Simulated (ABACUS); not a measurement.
Runs of ABACUS 3.10.1 on TmGa3Hg3As2N4. The typed cell holds 13 atoms: a = 3.363 Å, b = 8.241 Å, c = 9.982 Å, α = 105.61°, β = 91.80°, γ = 90.18°. The cell was built by a generator and needn't be a form met in nature.

| task | level | k mesh | path | points for each segment of the path | symmetry key | gap on the mesh (eV) | largest force (eV/Å) |
| --- | --- | --- | --- | --- | --- | --- | --- |
| single point | revPBE | 6 × 3 × 2 | - | - | 1 | none | 0.26 |
| single point | WC | 6 × 3 × 2 | - | - | 1 | none | (a) |
| single point | LDA | 6 × 3 × 2 | - | - | 1 | none | 0.34 |
| single point | PBEsol | 6 × 3 × 2 | - | - | 1 | none | 0.26 |

Alike in all rows: potentials or basis PseudoDojo NC SR 0.4.1 PBE standard, lanthanides 3+ (f in core), DZP LCAO (the cutoffs set its grid); no spin polarisation; cell as given; cutoff (eV) 1361; smearing fermi-dirac 0.05 eV.

Fill in the values left out.

(a) 0.25.

Caveats: the atomic orbitals were generated for these runs and aren't a published set; the potentials were made for another functional, which shifts forces and pressure; the 4f electrons are frozen in the core as for a trivalent ion, so they carry no moment and show no levels; the basis of atomic orbitals isn't converged, which shifts pressures, moduli and gaps; the run has no spin polarisation.

A k mesh can miss the band edges, and the runs leave out spin-orbit coupling on As, Ga, Hg, Tm.

A gap of «none» marks a metal or a gap under the smearing width.

Runs at the PBE level aren't shown here.

Wall times with 13 atoms in the input: revPBE band structure, 31 s; LDA band structure, 31 s; PBEsol band structure, 31 s; WC band structure, 32 s. They ran on 8 MPI ranks of Intel Xeon 6975P-C (Granite Rapids). Launch command: `OMP_NUM_THREADS=1 mpirun -np 8 abacus > log`. The times give a sense of scale, and aren't a controlled comparison. The hosts were shared with other jobs.
